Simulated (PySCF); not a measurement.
# Ways to converge the SCF of InN⁺ (quartet)

Aim: find out which solver settings change the answer for InN⁺ (quartet).

Program: PySCF 2.14.0. Level of theory: each script names its method and basis. These are calculated values, not measurements.

3 further runs of the same task are left out: 3 that didn't finish.

### 1 The system as given

InN⁺ (quartet): 2 atoms, charge 1, spin multiplicity 4.

Bond lengths: In1–N2 2.252 Å.

### 2 The base run

input.py

```python
from pyscf import gto, scf, mp

mol = gto.M(
    atom='In 0 0 0; N 0 0 2.252',
    basis='lanl2dz',
    ecp={'In': 'lanl2dz'},
    charge=1,
    spin=3,
    symmetry=True,
    verbose=4,
)
mf = scf.UHF(mol)
mf.kernel()
mp.MP2(mf, frozen=1).kernel()
mf.dip_moment()
print('orbital energies (hartree):', [e[max(0, n-3):n+3].round(4) for e, n in zip(mf.mo_energy, mol.nelec)])
```

Command:

```bash
$ OMP_NUM_THREADS=1 python input.py
```

Its log is not repeated here.

In short: E(SCF) = -55.961635 Eh, 13 cycles, E(MP2) − E(SCF) = -0.04647 Eh, ⟨S²⟩ = 3.780.

The bond length is a typed value, not an optimised one. The dipole of an ion depends on the origin. The quartet is typed in the script; nothing here shows that it is the ground state.

### 3 Cycle limit 200

Variant 1 changes cycle limit: 50 → 200.

input.py, as its differences from that of step 2:

```diff
@@ -12,2 +12,3 @@
 mf = scf.UHF(mol)
+mf.max_cycle = 200
 mf.kernel()
```

Command:

```bash
$ OMP_NUM_THREADS=1 python input.py
```

Output (excerpt; [...] marks lines left out):

```text
[lines on the frontier levels of each cycle are left out]
PySCF version 2.14.0

[INPUT] verbose = 4
[INPUT] num. atoms = 2
[INPUT] num. electrons = 9
[INPUT] charge = 1
[INPUT] spin (= nelec alpha-beta = 2S) = 3
[INPUT] symmetry True subgroup None
[INPUT] Mole.unit = angstrom
[INPUT] Symbol           X                Y                Z      unit          X                Y                Z       unit  Magmom
[INPUT]  1 In     0.000000000000   0.000000000000   0.000000000000 AA    0.000000000000   0.000000000000   0.000000000000 Bohr   0.0
[INPUT]  2 N      0.000000000000   0.000000000000   2.252000000000 AA    0.000000000000   0.000000000000   4.255663232521 Bohr   0.0

nuclear repulsion = 4.93460098992895
point group symmetry = Coov
symmetry origin: [0.        0.        0.5319579]
symmetry axis x: [1. 0. 0.]
symmetry axis y: [0. 1. 0.]
symmetry axis z: [0. 0. 1.]
num. orbitals of irrep A1 = 9
num. orbitals of irrep E1x = 4
num. orbitals of irrep E1y = 4
number of shells = 9
number of NR pGTOs = 37
number of NR cGTOs = 17
basis = lanl2dz
ecp = {'In': 'lanl2dz'}

******** <class 'pyscf.scf.uhf_symm.SymAdaptedUHF'> ********
method = SymAdaptedUHF
initial guess = minao
damping factor = 0
level_shift factor = 0
DIIS = <class 'pyscf.scf.diis.CDIIS'>
diis_start_cycle = 1
diis_space = 8
diis_damp = 0
SCF conv_tol = 1e-09
SCF conv_tol_grad = None
SCF max_cycles = 200
direct_scf = True
direct_scf_tol = 1e-13
number electrons alpha = 6  beta = 3
Freeze 0 electrons in irreps []
    9 free electrons in irreps A1 E1x E1y
Set gradient conv threshold to 3.16228e-05
init E= -47.0321078070178

cycle= 1 E= -55.8562265701655  delta_E= -8.82  |g|= 0.25  |ddm|= 1.86
cycle= 2 E= -55.9153881412235  delta_E= -0.0592  |g|= 0.0965  |ddm|= 0.395
cycle= 3 E= -55.9411691293821  delta_E= -0.0258  |g|= 0.0673  |ddm|= 0.235
cycle= 4 E= -55.9570780417153  delta_E= -0.0159  |g|= 0.0282  |ddm|= 0.248
cycle= 5 E= -55.9597555384263  delta_E= -0.00268  |g|= 0.0162  |ddm|= 0.0881
cycle= 6 E= -55.9610744739117  delta_E= -0.00132  |g|= 0.0108  |ddm|= 0.0763
cycle= 7 E= -55.9615948365943  delta_E= -0.00052  |g|= 0.00427  |ddm|= 0.0777
cycle= 8 E= -55.9616260064539  delta_E= -3.12e-05  |g|= 0.00143  |ddm|= 0.016
cycle= 9 E= -55.9616347806568  delta_E= -8.77e-06  |g|= 0.000302  |ddm|= 0.0101
cycle= 10 E= -55.9616350062936  delta_E= -2.26e-07  |g|= 0.000126  |ddm|= 0.00141
cycle= 11 E= -55.9616350442315  delta_E= -3.79e-08  |g|= 2.6e-05  |ddm|= 0.000444
cycle= 12 E= -55.9616350463889  delta_E= -2.16e-09  |g|= 5.49e-06  |ddm|= 0.00016
cycle= 13 E= -55.9616350464332  delta_E= -4.44e-11  |g|= 5.92e-07  |ddm|= 1.39e-05
Extra cycle  E= -55.9616350464337  delta_E= -4.26e-13  |g|= 2.35e-07  |ddm|= 9.84e-07
converged SCF energy = -55.9616350464337  <S^2> = 3.7799265  2S+1 = 4.0149354

******** <class 'pyscf.mp.ump2.UMP2'> ********
nocc = (np.int64(5), np.int64(2)), nmo = (16, 16)
frozen orbitals 1
E(UMP2) = -56.0081085672442  E_corr = -0.0464735208104888
E(SCS-UMP2) = -56.0076555143932  E_corr = -0.0460204679594791
E_corr(same-spin) = -0.0112474119382009
E_corr(oppo-spin) = -0.0352261088722879

WARN: System has nonzero charge 1; the dipole moment is origin-dependent.
Location of origin: [0. 0. 0.]

Dipole moment(X, Y, Z, Debye):  0.00000,  0.00000,  1.86190
orbital energies (hartree): [array([-0.8268, -0.8268, -0.5921, -0.1804, -0.1804, -0.1174]), array([-15.8337,  -1.0218,  -0.6019,  -0.2008,  -0.2008,  -0.1871])]
```

Run time: 0.5 s. Hardware: 1 thread of Intel Xeon 6975P-C, shared host.

Outcome: E(SCF) = -55.961635 Eh (no change), 13 cycles, E(MP2) − E(SCF) = -0.04647 Eh, ⟨S²⟩ = 3.780.

### 4 Point-group symmetry off

Variant 2 changes point-group symmetry: on → off.

input.py, as its differences from that of step 2:

```diff
@@ -8,3 +8,2 @@
     spin=3,
-    symmetry=True,
     verbose=4,
```

Command:

```bash
$ OMP_NUM_THREADS=1 python input.py
```

Output:

```text
[... 7 set-up lines left out, the same as in an earlier log ...]
[INPUT] symmetry False subgroup None
[... 12 set-up lines left out, the same as in an earlier log ...]
******** <class 'pyscf.scf.uhf.UHF'> ********
method = UHF
[... 9 set-up lines left out, the same as in an earlier log ...]
SCF max_cycles = 50
[... 4 set-up lines left out, the same as in an earlier log ...]
init E= -47.0321078070178
[... the frontier-level lines of each cycle are left out ...]

cycle= 1 E= -55.8562265701654  delta_E= -8.82  |g|= 0.25  |ddm|= 1.86
cycle= 2 E= -55.9153881412235  delta_E= -0.0592  |g|= 0.0965  |ddm|= 0.395
cycle= 3 E= -55.9411691293821  delta_E= -0.0258  |g|= 0.0673  |ddm|= 0.235
cycle= 4 E= -55.9570780417153  delta_E= -0.0159  |g|= 0.0282  |ddm|= 0.248
cycle= 5 E= -55.9597555384262  delta_E= -0.00268  |g|= 0.0162  |ddm|= 0.0881
cycle= 6 E= -55.9610744739117  delta_E= -0.00132  |g|= 0.0108  |ddm|= 0.0763
cycle= 7 E= -55.9615948365943  delta_E= -0.00052  |g|= 0.00427  |ddm|= 0.0777
cycle= 8 E= -55.9616260064539  delta_E= -3.12e-05  |g|= 0.00143  |ddm|= 0.016
cycle= 9 E= -55.9616347806568  delta_E= -8.77e-06  |g|= 0.000302  |ddm|= 0.0101
cycle= 10 E= -55.9616350062936  delta_E= -2.26e-07  |g|= 0.000126  |ddm|= 0.00141
cycle= 11 E= -55.9616350442315  delta_E= -3.79e-08  |g|= 2.6e-05  |ddm|= 0.000444
cycle= 12 E= -55.9616350463888  delta_E= -2.16e-09  |g|= 5.49e-06  |ddm|= 0.00016
cycle= 13 E= -55.9616350464332  delta_E= -4.44e-11  |g|= 5.92e-07  |ddm|= 1.39e-05
Extra cycle  E= -55.9616350464336  delta_E= -4.55e-13  |g|= 2.35e-07  |ddm|= 9.84e-07
converged SCF energy = -55.9616350464336  <S^2> = 3.7799265  2S+1 = 4.0149354

******** <class 'pyscf.mp.ump2.UMP2'> ********
nocc = (np.int64(5), np.int64(2)), nmo = (16, 16)
frozen orbitals 1
E(UMP2) = -56.0081085672441  E_corr = -0.0464735208104888
E(SCS-UMP2) = -56.0076555143931  E_corr = -0.046020467959479
E_corr(same-spin) = -0.0112474119382009
E_corr(oppo-spin) = -0.0352261088722878

WARN: System has nonzero charge 1; the dipole moment is origin-dependent.
Location of origin: [0. 0. 0.]

Dipole moment(X, Y, Z, Debye):  0.00000,  0.00000,  1.86190
orbital energies (hartree): [array([-0.8268, -0.8268, -0.5921, -0.1804, -0.1804, -0.1174]), array([-15.8337,  -1.0218,  -0.6019,  -0.2008,  -0.2008,  -0.1871])]
```

Wall time 0.51 s (1 thread of Intel Xeon 6975P-C, shared host); peak memory 0.14 GiB.

This run: E(SCF) = -55.961635 Eh (no change), 13 cycles, E(MP2) − E(SCF) = -0.04647 Eh, ⟨S²⟩ = 3.780.

### 5 Convergence threshold 1e-13 hartree

Variant 3 changes convergence threshold: default → 1e-13 hartree.

input.py, as its differences from that of step 2:

```diff
@@ -12,2 +12,3 @@
 mf = scf.UHF(mol)
+mf.conv_tol = 1e-13
 mf.kernel()
```

Command:

```bash
$ OMP_NUM_THREADS=1 python input.py
```

Output (excerpt; [...] marks lines left out):

```text
[lines on the frontier levels of each cycle are left out]
[... 37 set-up lines left out, the same as in an earlier log ...]
SCF conv_tol = 1e-13
[... 7 set-up lines left out, the same as in an earlier log ...]
Set gradient conv threshold to 3.16228e-07
init E= -47.0321078070178

cycle= 1 E= -55.8562265701655  delta_E= -8.82  |g|= 0.25  |ddm|= 1.86
cycle= 2 E= -55.9153881412235  delta_E= -0.0592  |g|= 0.0965  |ddm|= 0.395
cycle= 3 E= -55.9411691293821  delta_E= -0.0258  |g|= 0.0673  |ddm|= 0.235
cycle= 4 E= -55.9570780417153  delta_E= -0.0159  |g|= 0.0282  |ddm|= 0.248
cycle= 5 E= -55.9597555384263  delta_E= -0.00268  |g|= 0.0162  |ddm|= 0.0881
cycle= 6 E= -55.9610744739117  delta_E= -0.00132  |g|= 0.0108  |ddm|= 0.0763
cycle= 7 E= -55.9615948365943  delta_E= -0.00052  |g|= 0.00427  |ddm|= 0.0777
cycle= 8 E= -55.9616260064539  delta_E= -3.12e-05  |g|= 0.00143  |ddm|= 0.016
cycle= 9 E= -55.9616347806568  delta_E= -8.77e-06  |g|= 0.000302  |ddm|= 0.0101
cycle= 10 E= -55.9616350062936  delta_E= -2.26e-07  |g|= 0.000126  |ddm|= 0.00141
cycle= 11 E= -55.9616350442315  delta_E= -3.79e-08  |g|= 2.6e-05  |ddm|= 0.000444
cycle= 12 E= -55.9616350463889  delta_E= -2.16e-09  |g|= 5.49e-06  |ddm|= 0.00016
cycle= 13 E= -55.9616350464332  delta_E= -4.44e-11  |g|= 5.92e-07  |ddm|= 1.39e-05
cycle= 14 E= -55.9616350464338  delta_E= -5.33e-13  |g|= 8.71e-08  |ddm|= 1.63e-06
cycle= 15 E= -55.9616350464338  delta_E= -2.13e-14  |g|= 9.24e-09  |ddm|= 5.22e-07
Extra cycle  E= -55.9616350464338  delta_E=    0  |g|= 3.83e-09  |ddm|= 1.45e-08
converged SCF energy = -55.9616350464338  <S^2> = 3.7799266  2S+1 = 4.0149354

******** <class 'pyscf.mp.ump2.UMP2'> ********
nocc = (np.int64(5), np.int64(2)), nmo = (16, 16)
frozen orbitals 1
E(UMP2) = -56.0081085748156  E_corr = -0.0464735283817939
E(SCS-UMP2) = -56.0076555213438  E_corr = -0.0460204749100403
E_corr(same-spin) = -0.0112474144016682
E_corr(oppo-spin) = -0.0352261139801257

WARN: System has nonzero charge 1; the dipole moment is origin-dependent.
Location of origin: [0. 0. 0.]

Dipole moment(X, Y, Z, Debye):  0.00000,  0.00000,  1.86190
orbital energies (hartree): [array([-0.8268, -0.8268, -0.5921, -0.1804, -0.1804, -0.1174]), array([-15.8337,  -1.0218,  -0.6019,  -0.2008,  -0.2008,  -0.1871])]
```

It took 0.53 s on 1 thread of Intel Xeon 6975P-C, shared host.

Result: E(SCF) = -55.961635 Eh (no change), 15 cycles, E(MP2) − E(SCF) = -0.04647 Eh, ⟨S²⟩ = 3.780.

### 6 DIIS space 4

Variant 4 changes DIIS space: default → 4.

input.py, as its differences from that of step 2:

```diff
@@ -12,2 +12,3 @@
 mf = scf.UHF(mol)
+mf.diis_space = 4
 mf.kernel()
```

Command:

```bash
$ OMP_NUM_THREADS=1 python input.py
```

Output (excerpt; [...] marks lines left out):

```text
[lines on the frontier levels of each cycle are left out]
[... 35 set-up lines left out, the same as in an earlier log ...]
diis_space = 4
[... 10 set-up lines left out, the same as in an earlier log ...]
init E= -47.0321078070178

cycle= 1 E= -55.8562265701655  delta_E= -8.82  |g|= 0.25  |ddm|= 1.86
cycle= 2 E= -55.9153881412235  delta_E= -0.0592  |g|= 0.0965  |ddm|= 0.395
cycle= 3 E= -55.9411691293821  delta_E= -0.0258  |g|= 0.0673  |ddm|= 0.235
cycle= 4 E= -55.9570780417153  delta_E= -0.0159  |g|= 0.0282  |ddm|= 0.248
cycle= 5 E= -55.9597555384263  delta_E= -0.00268  |g|= 0.0162  |ddm|= 0.0881
cycle= 6 E= -55.9610265335342  delta_E= -0.00127  |g|= 0.0107  |ddm|= 0.0716
cycle= 7 E= -55.9615956775235  delta_E= -0.000569  |g|= 0.00376  |ddm|= 0.0785
cycle= 8 E= -55.9616209568673  delta_E= -2.53e-05  |g|= 0.00162  |ddm|= 0.0093
cycle= 9 E= -55.9616345994739  delta_E= -1.36e-05  |g|= 0.000357  |ddm|= 0.0132
cycle= 10 E= -55.9616349443334  delta_E= -3.45e-07  |g|= 0.000156  |ddm|= 0.0012
cycle= 11 E= -55.9616350256863  delta_E= -8.14e-08  |g|= 5.98e-05  |ddm|= 0.000598
cycle= 12 E= -55.9616350460581  delta_E= -2.04e-08  |g|= 9.84e-06  |ddm|= 0.000498
cycle= 13 E= -55.9616350464111  delta_E= -3.53e-10  |g|= 2.78e-06  |ddm|= 7.86e-05
Extra cycle  E= -55.9616350464259  delta_E= -1.48e-11  |g|= 1.48e-06  |ddm|= 5.58e-06
converged SCF energy = -55.9616350464259  <S^2> = 3.7799257  2S+1 = 4.014935

******** <class 'pyscf.mp.ump2.UMP2'> ********
nocc = (np.int64(5), np.int64(2)), nmo = (16, 16)
frozen orbitals 1
E(UMP2) = -56.0081084889144  E_corr = -0.046473442488429
E(SCS-UMP2) = -56.0076554538305  E_corr = -0.0460204074045328
E_corr(same-spin) = -0.0112473733633639
E_corr(oppo-spin) = -0.0352260691250652

WARN: System has nonzero charge 1; the dipole moment is origin-dependent.
Location of origin: [0. 0. 0.]

Dipole moment(X, Y, Z, Debye):  0.00000,  0.00000,  1.86194
orbital energies (hartree): [array([-0.8268, -0.8268, -0.5921, -0.1804, -0.1804, -0.1174]), array([-15.8337,  -1.0218,  -0.6019,  -0.2008,  -0.2008,  -0.1871])]
```

It took 0.5 s on 1 thread of Intel Xeon 6975P-C, shared host.

This run: E(SCF) = -55.961635 Eh (no change), 13 cycles, E(MP2) − E(SCF) = -0.04647 Eh, ⟨S²⟩ = 3.780.

### 7 Initial guess random

Variant 5 changes initial guess: minao → random.

input.py, as its differences from that of step 2:

```diff
@@ -12,2 +12,3 @@
 mf = scf.UHF(mol)
+mf.init_guess = 'random'
 mf.kernel()
```

Command:

```bash
$ OMP_NUM_THREADS=1 python input.py
```

Output (excerpt; [...] marks lines left out):

```text
[lines on the frontier levels of each cycle are left out]
[... 30 set-up lines left out, the same as in an earlier log ...]
initial guess = random
[... 15 set-up lines left out, the same as in an earlier log ...]
init E= -47.0321078070178

cycle= 1 E= -55.8562265701655  delta_E= -8.82  |g|= 0.25  |ddm|= 1.86
cycle= 2 E= -55.9153881412235  delta_E= -0.0592  |g|= 0.0965  |ddm|= 0.395
cycle= 3 E= -55.9411691293821  delta_E= -0.0258  |g|= 0.0673  |ddm|= 0.235
cycle= 4 E= -55.9570780417153  delta_E= -0.0159  |g|= 0.0282  |ddm|= 0.248
cycle= 5 E= -55.9597555384263  delta_E= -0.00268  |g|= 0.0162  |ddm|= 0.0881
cycle= 6 E= -55.9610744739117  delta_E= -0.00132  |g|= 0.0108  |ddm|= 0.0763
cycle= 7 E= -55.9615948365943  delta_E= -0.00052  |g|= 0.00427  |ddm|= 0.0777
cycle= 8 E= -55.9616260064539  delta_E= -3.12e-05  |g|= 0.00143  |ddm|= 0.016
cycle= 9 E= -55.9616347806568  delta_E= -8.77e-06  |g|= 0.000302  |ddm|= 0.0101
cycle= 10 E= -55.9616350062936  delta_E= -2.26e-07  |g|= 0.000126  |ddm|= 0.00141
cycle= 11 E= -55.9616350442315  delta_E= -3.79e-08  |g|= 2.6e-05  |ddm|= 0.000444
cycle= 12 E= -55.9616350463889  delta_E= -2.16e-09  |g|= 5.49e-06  |ddm|= 0.00016
cycle= 13 E= -55.9616350464332  delta_E= -4.44e-11  |g|= 5.92e-07  |ddm|= 1.39e-05
Extra cycle  E= -55.9616350464337  delta_E= -4.26e-13  |g|= 2.35e-07  |ddm|= 9.84e-07
converged SCF energy = -55.9616350464337  <S^2> = 3.7799265  2S+1 = 4.0149354

******** <class 'pyscf.mp.ump2.UMP2'> ********
nocc = (np.int64(5), np.int64(2)), nmo = (16, 16)
frozen orbitals 1
E(UMP2) = -56.0081085672442  E_corr = -0.0464735208104888
E(SCS-UMP2) = -56.0076555143932  E_corr = -0.0460204679594791
E_corr(same-spin) = -0.0112474119382009
E_corr(oppo-spin) = -0.0352261088722879

WARN: System has nonzero charge 1; the dipole moment is origin-dependent.
Location of origin: [0. 0. 0.]

Dipole moment(X, Y, Z, Debye):  0.00000,  0.00000,  1.86190
orbital energies (hartree): [array([-0.8268, -0.8268, -0.5921, -0.1804, -0.1804, -0.1174]), array([-15.8337,  -1.0218,  -0.6019,  -0.2008,  -0.2008,  -0.1871])]
```

It took 0.56 s on 1 thread of Intel Xeon 6975P-C, shared host.

Outcome: E(SCF) = -55.961635 Eh (no change), 13 cycles, E(MP2) − E(SCF) = -0.04647 Eh, ⟨S²⟩ = 3.780.

### 8 Level shift 1 hartree

Variant 6 changes level shift: none → 1 hartree.

input.py, as its differences from that of step 2:

```diff
@@ -12,2 +12,3 @@
 mf = scf.UHF(mol)
+mf.level_shift = 1.0
 mf.kernel()
```

Command:

```bash
$ OMP_NUM_THREADS=1 python input.py
```

Output (excerpt; [...] marks lines left out):

```text
[lines on the frontier levels of each cycle are left out]
[... 32 set-up lines left out, the same as in an earlier log ...]
level_shift factor = 1.0
[... 13 set-up lines left out, the same as in an earlier log ...]
init E= -47.0321078070178

cycle= 1 E= -55.8476045653627  delta_E= -8.82  |g|= 0.783  |ddm|= 1.85
cycle= 2 E= -55.9181645044004  delta_E= -0.0706  |g|= 0.136  |ddm|= 0.178
cycle= 3 E= -55.9313316930137  delta_E= -0.0132  |g|= 0.0879  |ddm|= 0.0998
cycle= 4 E= -55.9444674253656  delta_E= -0.0131  |g|= 0.0606  |ddm|= 0.136
cycle= 5 E= -55.9506659203573  delta_E= -0.0062  |g|= 0.0462  |ddm|= 0.0858
cycle= 6 E= -55.9548846156656  delta_E= -0.00422  |g|= 0.0353  |ddm|= 0.0747
cycle= 7 E= -55.9576249764597  delta_E= -0.00274  |g|= 0.0268  |ddm|= 0.0618
cycle= 8 E= -55.9591239148657  delta_E= -0.0015  |g|= 0.021  |ddm|= 0.0432
cycle= 9 E= -55.9601154089092  delta_E= -0.000991  |g|= 0.0164  |ddm|= 0.0363
cycle= 10 E= -55.9607140841468  delta_E= -0.000599  |g|= 0.0131  |ddm|= 0.0289
[... 10 lines of further cycles left out ...]
cycle= 21 E= -55.961634499823  delta_E= -6.05e-07  |g|= 0.00045  |ddm|= 0.000939
cycle= 22 E= -55.9616347833844  delta_E= -2.84e-07  |g|= 0.000312  |ddm|= 0.000555
cycle= 23 E= -55.9616349199962  delta_E= -1.37e-07  |g|= 0.000216  |ddm|= 0.000384
cycle= 24 E= -55.9616349847741  delta_E= -6.48e-08  |g|= 0.000149  |ddm|= 0.000251
cycle= 25 E= -55.9616350159727  delta_E= -3.12e-08  |g|= 0.000103  |ddm|= 0.000173
cycle= 26 E= -55.9616350311123  delta_E= -1.51e-08  |g|= 7.16e-05  |ddm|= 0.000119
cycle= 27 E= -55.9616350386839  delta_E= -7.57e-09  |g|= 5.04e-05  |ddm|= 8.44e-05
cycle= 28 E= -55.9616350425199  delta_E= -3.84e-09  |g|= 3.58e-05  |ddm|= 6.1e-05
cycle= 29 E= -55.9616350444657  delta_E= -1.95e-09  |g|= 2.54e-05  |ddm|= 4.4e-05
cycle= 30 E= -55.9616350454418  delta_E= -9.76e-10  |g|= 1.8e-05  |ddm|= 3.11e-05
Extra cycle  E= -55.9616350462026  delta_E= -7.61e-10  |g|= 7.07e-06  |ddm|= 4.43e-05
converged SCF energy = -55.9616350462026  <S^2> = 3.779937  2S+1 = 4.0149406

******** <class 'pyscf.mp.ump2.UMP2'> ********
nocc = (np.int64(5), np.int64(2)), nmo = (16, 16)
frozen orbitals 1
E(UMP2) = -56.0081089250268  E_corr = -0.0464738788241605
E(SCS-UMP2) = -56.0076557210723  E_corr = -0.0460206748697269
E_corr(same-spin) = -0.0112476689068451
E_corr(oppo-spin) = -0.0352262099173154

WARN: System has nonzero charge 1; the dipole moment is origin-dependent.
Location of origin: [0. 0. 0.]

Dipole moment(X, Y, Z, Debye):  0.00000,  0.00000,  1.86165
orbital energies (hartree): [array([-0.8267, -0.8267, -0.5921, -0.1804, -0.1804, -0.1174]), array([-15.8336,  -1.0218,  -0.6019,  -0.2008,  -0.2008,  -0.1871])]
```

Run time: 0.58 s. Hardware: 1 thread of Intel Xeon 6975P-C, shared host.

Result: E(SCF) = -55.961635 Eh (no change), 30 cycles, E(MP2) − E(SCF) = -0.04647 Eh, ⟨S²⟩ = 3.780.

### 9 All runs together

```
                                run  E(SCF) (hartree)  from base (eV)  cycles  gap, α spin (eV)                           after the SCF
                               base        -55.961635               0      13             11.20  MP2 correlation -1.265 eV, core frozen
                    cycle limit 200        -55.961635          0.0000      13             11.20  MP2 correlation -1.265 eV, core frozen
           point-group symmetry off        -55.961635          0.0000      13             11.20  MP2 correlation -1.265 eV, core frozen
convergence threshold 1e-13 hartree        -55.961635          0.0000      15             11.20  MP2 correlation -1.265 eV, core frozen
                       DIIS space 4        -55.961635          0.0000      13             11.20  MP2 correlation -1.265 eV, core frozen
               initial guess random        -55.961635          0.0000      13             11.20  MP2 correlation -1.265 eV, core frozen
              level shift 1 hartree        -55.961635          0.0000      30             11.20  MP2 correlation -1.265 eV, core frozen
```

Wall time on 1 thread of Intel Xeon 6975P-C, shared host, start-up included: base 0.55 s; cycle limit 200 0.5 s; point-group symmetry off 0.51 s; convergence threshold 1e-13 hartree 0.53 s; DIIS space 4 0.5 s; initial guess random 0.56 s; level shift 1 hartree 0.58 s.

Distance from each run's final energy (log10 hartree) by cycle:

```
                                run  cycle 1  cycle 2  cycle 3  cycle 5  cycle 8  cycle 12
                               base     -1.0     -1.3     -1.7     -2.7     -5.0     -10.3
                    cycle limit 200     -1.0     -1.3     -1.7     -2.7     -5.0     -10.3
           point-group symmetry off     -1.0     -1.3     -1.7     -2.7     -5.0     -10.3
convergence threshold 1e-13 hartree     -1.0     -1.3     -1.7     -2.7     -5.0     -10.3
                       DIIS space 4     -1.0     -1.3     -1.7     -2.7     -4.9      -9.4
               initial guess random     -1.0     -1.3     -1.7     -2.7     -5.0     -10.3
              level shift 1 hartree     -0.9     -1.4     -1.5     -2.0     -2.6      -3.5
```

No change of the SCF energy comes from cycle limit 200 or point-group symmetry off or convergence threshold 1e-13 hartree or DIIS space 4 or initial guess random or level shift 1 hartree. PySCF falls back to minao for a guess that it doesn't know or can't read, so that run repeats the base. The base needs 13 cycles and the run with level shift 1 hartree needs 30.
